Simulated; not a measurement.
# C3H4O (cyclopropanone) at HF/3-21G

Aim: the electronic atomisation energy of C3H4O (cyclopropanone) at HF/3-21G, from 4 runs. 

Program for the calculation: unnamed code.

50 further runs of the same task are left out: 1 that didn't finish, 49 set aside as unsound or not needed.

### Step 1. The molecule

C3H4O: 8 atoms, total charge 0, spin state singlet. As SMILES, `O=C1CC1`. Geometry: relaxed at PBE0-D4/def2-TZVP.

Bond lengths: O1–C2 1.191 Å, C2–C3 1.461 Å, C2–C4 1.461 Å, C3–C4 1.559 Å, C3–H5 1.085 Å, C3–H6 1.085 Å, C4–H7 1.085 Å, C4–H8 1.085 Å. Some angles: O1–C2–C3 147.8°, O1–C2–C4 147.8°, C3–C2–C4 64.5°, C2–C3–C4 57.8°, C2–C4–C3 57.8°, C2–C3–H5 118.8°, C2–C3–H6 118.8°, C4–C3–H5 117.6°, C4–C3–H6 117.6°, C2–C4–H7 118.8°.

### Step 2. The energy at HF/3-21G

Contents of run.yaml:

```yaml
crystal:
  periodic: [false, false, false]
  atoms:
    - {symbol: O, position_ang: [-1.866360, 0.508710, 0.864370]}
    - {symbol: C, position_ang: [-0.817550, 0.222830, 0.378650]}
    - {symbol: C, position_ang: [0.531030, 0.648400, 0.010540]}
    - {symbol: C, position_ang: [0.011210, -0.796200, -0.261680]}
    - {symbol: H, position_ang: [0.656030, 1.307070, -0.842670]}
    - {symbol: H, position_ang: [1.269970, 0.777560, 0.794590]}
    - {symbol: H, position_ang: [-0.199200, -1.069440, -1.290510]}
    - {symbol: H, position_ang: [0.414850, -1.598930, 0.346710]}
basis:
  gaussian: {orbitals: 3-21G.json}
output: {orbitals: {seedname: orbitals}}
accuracy: high
hamiltonian: {xc: hf}
```

The basis set 3-21G is read from a file made from the Basis Set Exchange's data (not shown).

Command:

```bash
$ dft run run.yaml --threads 1 --pin off --max-ram 3480MiB --events-out events.jsonl --progress --plain --runs-dir runs
```

Standard output:

```text
Warning: RAYON_NUM_THREADS=1 ignored (pool sized by the plan → 1); use --threads N
Functional definition: HF
  name "HF"
  exchange = exact_x
  correlation = 0
1023 factors; integrals over basis functions are off by at most 4.8e-9 eV
mean field evaluation 1: about -5158.2154 eV, gradient 3.2e1 eV
mean field evaluation 2: about -5158.2090 eV, gradient 3.2e1 eV
mean field evaluation 4: about -5160.6530 eV, gradient 3.3e0 eV
mean field evaluation 8: about -5160.7145 eV, gradient 1.5e-1 eV
mean field -5160.71457817 eV, -189.6527626898 hartree, gradient 8.3e-8 eV, S^2 0.000000; 0 other end points of the search recorded, 0 dependent functions left out
reference -5160.71457817 eV, -189.6527626898 hartree; 15, 15 occupied and 29, 29 virtual orbitals, 1023 factors
Total energy: -5160.71457817 eV, -189.6527626898 hartree
```

Wall time 0.43 s (1 thread of Arm Neoverse V1, shared host); peak memory 0.09 GiB.

### Step 3. The C atom

Contents of in.yaml:

```yaml
crystal:
  periodic: [false, false, false]
  atoms:
    - {symbol: C, position_ang: [0.000000, 0.000000, 0.000000]}
basis:
  gaussian: {orbitals: 3-21G.json}
magnetization: {spin_polarized: true, initial_magnetization: 2}
hamiltonian: {xc: hf}
accuracy: high
```

The basis set 3-21G is read from a file made from the Basis Set Exchange's data (not shown).

Run the same way, it converges to -37.48107 Eh (log not shown).

### Step 4. The H atom at the same level

Contents of in.yaml:

```yaml
basis:
  gaussian:
    orbitals: 3-21G.json
crystal:
  periodic: [false, false, false]
  atoms:
    - {symbol: H, position_ang: [0.000000, 0.000000, 0.000000]}
magnetization:
  spin_polarized: true
  initial_magnetization: 1
hamiltonian:
  xc: hf
accuracy: high
```

The basis set 3-21G is read from a file made from the Basis Set Exchange's data (not shown).

Command:

```bash
$ dft run in.yaml --threads 1 --pin off --max-ram 3480MiB --events-out events.jsonl --progress --plain --runs-dir runs
```

Standard output:

```text
Warning: RAYON_NUM_THREADS=1 ignored (pool sized by the plan → 1); use --threads N
Functional definition: HF
  name "HF"
  exchange = exact_x
  correlation = 0
3 factors; integrals over basis functions are off by at most 1.3e-8 eV
mean field evaluation 1: about -13.4868 eV, gradient 1.3e0 eV
mean field evaluation 2: about -13.4868 eV, gradient 1.3e0 eV
mean field evaluation 4: about -13.5023 eV, gradient 2.1e-5 eV
mean field evaluation 8: about -13.5023 eV, gradient 1.0e-12 eV
mean field -13.50225274 eV, -0.4961986360 hartree, gradient 4.5e-8 eV, S^2 0.750000; 0 other end points of the search recorded, 0 dependent functions left out
reference -13.50225274 eV, -0.4961986360 hartree; 1, 0 occupied and 1, 2 virtual orbitals, 3 factors
Total energy: -13.50225274 eV, -0.4961986360 hartree
```

It took 0.04 s on 1 thread of Arm Neoverse V1, shared host.

### Step 5. The O atom, same level

Contents of job.yaml:

```yaml
basis:
  gaussian:
    orbitals: 3-21G.json
crystal:
  periodic: [false, false, false]
  atoms:
    - {symbol: O, position_ang: [0.000000, 0.000000, 0.000000]}
hamiltonian:
  xc: hf
magnetization:
  spin_polarized: true
  initial_magnetization: 2
accuracy: high
```

The basis set 3-21G is read from a file made from the Basis Set Exchange's data (not shown).

Command:

```bash
$ dft run job.yaml --threads 1 --pin off --max-ram 3480MiB --events-out events.jsonl --progress --plain --runs-dir runs
```

Standard output:

```text
Warning: RAYON_NUM_THREADS=1 ignored (pool sized by the plan → 1); use --threads N
Functional definition: HF
  name "HF"
  exchange = exact_x
  correlation = 0
42 factors; integrals over basis functions are off by at most 1.4e-9 eV
mean field evaluation 1: about -2024.2447 eV, gradient 5.2e0 eV
mean field evaluation 2: about -2024.2456 eV, gradient 5.2e0 eV
mean field evaluation 4: about -2024.3533 eV, gradient 4.5e-1 eV
mean field evaluation 8: about -2024.3545 eV, gradient 8.4e-7 eV
mean field evaluation 16: about -2024.3543 eV, gradient 2.2e-1 eV
mean field -2024.35454065 eV, -74.3936572123 hartree, gradient 1.5e-8 eV, S^2 2.001100; 0 other end points of the search recorded, 0 dependent functions left out
reference -2024.35454065 eV, -74.3936572123 hartree; 5, 3 occupied and 4, 6 virtual orbitals, 42 factors
Total energy: -2024.35454065 eV, -74.3936572123 hartree
```

Run time: 0.04 s. Hardware: 1 thread of Arm Neoverse V1, shared host.

### Step 6. Outcome

Level: HF/3-21G.

```
                     quantity          value
       molecule: total energy  -189.65276 Eh
        molecule: HOMO energy      -10.37 eV
        molecule: LUMO energy        3.86 eV
      molecule: HOMO–LUMO gap       14.24 eV
         C atom: total energy   -37.48107 Eh
                 C atom: ⟨S²⟩          2.001
         H atom: total energy    -0.49620 Eh
                 H atom: ⟨S²⟩          0.750
         O atom: total energy   -74.39366 Eh
                 O atom: ⟨S²⟩          2.001
electronic atomisation energy      22.615 eV
```

Taking the molecule apart into free atoms costs 22.62 eV (2182 kJ/mol), before zero-point energy and without spin-orbit coupling. Hartree–Fock lacks the correlation of the bonding pairs, which as a rule makes this value much too low; in minimal bases other errors can mask that. The basis has no polarisation functions, which makes bonds too weak.
